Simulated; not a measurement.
# Ti3AlC: the cost of one run

Program: an electronic-structure code. Level of theory: DFT PBE, scalar-relativistic, plane waves, PAW. These are calculated values, not measurements.

## (1) The system as given

It takes space group R-3m (No. 166, trigonal). The conventional cell has a = 4.968 Å, b = 4.968 Å, c = 9.905 Å, α = 90.00°, β = 90.00°, γ = 120.00°. Around Ti (site symmetry 2/m) lie 2 Al at 2.19 Å and 4 Ti at 2.48 Å and 2 C at 2.48 Å. Around Al (site symmetry -3m) lie 6 Ti at 2.19 Å. C (site symmetry -3m) has 6 Ti at 2.48 Å as nearest neighbours.

Structure file:

```cif
data_structure
_symmetry_space_group_name_H-M 'R-3m:H'
_symmetry_Int_Tables_number 166
_cell_length_a 4.9683
_cell_length_b 4.9683
_cell_length_c 9.9046
_cell_angle_alpha 90.000
_cell_angle_beta 90.000
_cell_angle_gamma 120.000
_cell_volume 211.73
loop_
_atom_site_label
_atom_site_type_symbol
_atom_site_symmetry_multiplicity
_atom_site_Wyckoff_symbol
_atom_site_fract_x
_atom_site_fract_y
_atom_site_fract_z
_atom_site_occupancy
Ti1 Ti 9 e 0.16667 0.33333 0.33333 1
Al1 Al 3 b 0.33333 0.66667 0.16667 1
C1 C 3 a 0.00000 0.00000 0.00000 1
```

The cell is invented: random cell by space group and Wyckoff sites (R-3m, No. 166). Its size is a rough estimate.

## (2) Probe: one point on a coarse mesh

input.yaml

```yaml
crystal:
  lattice:
    - [2.48412636, 1.43421102, 3.30153591]
    - [-2.48412636, 1.43421102, 3.30153591]
    - [0.0, -2.86842204, 3.30153591]
  atoms:
    - { symbol: Ti, position: [0.5, 0.5, 0.0] }
    - { symbol: Ti, position: [0.0, 0.5, 0.5] }
    - { symbol: Ti, position: [0.5, 0.0, 0.5] }
    - { symbol: Al, position: [0.5, 0.5, 0.5] }
    - { symbol: C, position: [0.0, 0.0, 0.0] }
basis:
  ecutwfc: 420
kpoints:
  mp_grid: { grid: [6, 6, 6] }
hamiltonian:
  xc: pbe
scf:
  occupations: { method: gaussian, width: 0.1 }
  lower_state_search: "off"
output:
  forces: true
  stress: true
  eigenvalues: true
```

The run is started by

```bash
$ dft run input.yaml --threads 1 --pin off --max-ram 2560MiB --backend cpu --events-out ev --progress --plain --runs-dir out
```

**Question.** How long does this run take on 1 thread of Arm Neoverse V2, shared host, and how much memory does it need?

About 3.9 s, with a peak of 0.34 GiB.
